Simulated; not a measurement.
# SiH2NCl2 radical: an energy map over two coordinates

Program: an electronic-structure code. Level of theory: UKS PBE0-D4/def2-SVP. These are calculated values, not measurements.

### Step 1. The starting structure

SMILES `N[Si](Cl)Cl`, 6 atoms, charge 0, spin multiplicity 2.

Atoms are counted from 1 here; the program's logs count them from 0.

Bond lengths: N1–Si2 1.740 Å, N1–H5 1.025 Å, N1–H6 1.025 Å, Si2–Cl3 2.097 Å, Si2–Cl4 2.097 Å. Angles: Si2–N1–H5 118.7°, Si2–N1–H6 118.6°, H5–N1–H6 111.5°, N1–Si2–Cl3 106.0°, N1–Si2–Cl4 105.8°, Cl3–Si2–Cl4 111.5°.

Coordinates:

| atom | x (Å) | y (Å) | z (Å) |
| --- | --- | --- | --- |
| N1 | -0.01355 | 0.90368 | -0.17452 |
| Si2 | -0.35426 | -0.71075 | 0.37688 |
| Cl3 | 1.32401 | -1.30827 | 1.48317 |
| Cl4 | -0.58771 | -1.86986 | -1.35502 |
| H5 | 0.29802 | 1.60175 | 0.50786 |
| H6 | -0.62440 | 1.31944 | -0.88447 |

This geometry comes from a loose relaxation at PBE in a small basis, which is not shown.

### Step 3. The grid

The axes are (1) umbrella angle at N1 (between each of its bonds and their common axis; 90 is planar): 11 values from 66.0 to 114.0 °; (2) change of the bonds N1–Si2, N1–H5, N1–H6, all alike: 11 values from −0.137 to 0.212 Å.

Nothing else is relaxed (all other coordinates rigid). Energies count from the relaxed molecule at the same level. Points are written as (first, second).

(The set-up runs are not shown.)

### Step 4. Point (94.8°, −0.032 Å)

input.yaml reads:

```yaml
crystal:
  periodic: [false, false, false]
  atoms:
    - { symbol: "N", position_ang: [-0.049313, 0.898685, -0.150986] }
    - { symbol: Si, position_ang: [-0.254169, -0.709328, 0.307462] }
    - { symbol: Cl, position_ang: [1.451473, -1.248361, 1.364183] }
    - { symbol: Cl, position_ang: [-0.436894, -1.808153, -1.446268] }
    - { symbol: H, position_ang: [0.362134, 1.562269, 0.445621] }
    - { symbol: H, position_ang: [-0.542877, 1.29259, -0.903857] }
magnetization:
  spin_polarized: true
  initial_magnetization: 1
basis:
  gaussian: { orbitals: def2-SVP }
hamiltonian:
  xc: pbe0
  dispersion: d4
output:
  forces: true
```

The run is started by

```
$ dft run input.yaml --threads 1 --pin off --max-ram 2560MiB --backend cpu --events-out ev --progress --plain --runs-dir out
```

What time and memory should one allow on 1 thread of Arm Neoverse V2, shared host?

About 3.9 s, with a peak of 0.2 GiB.
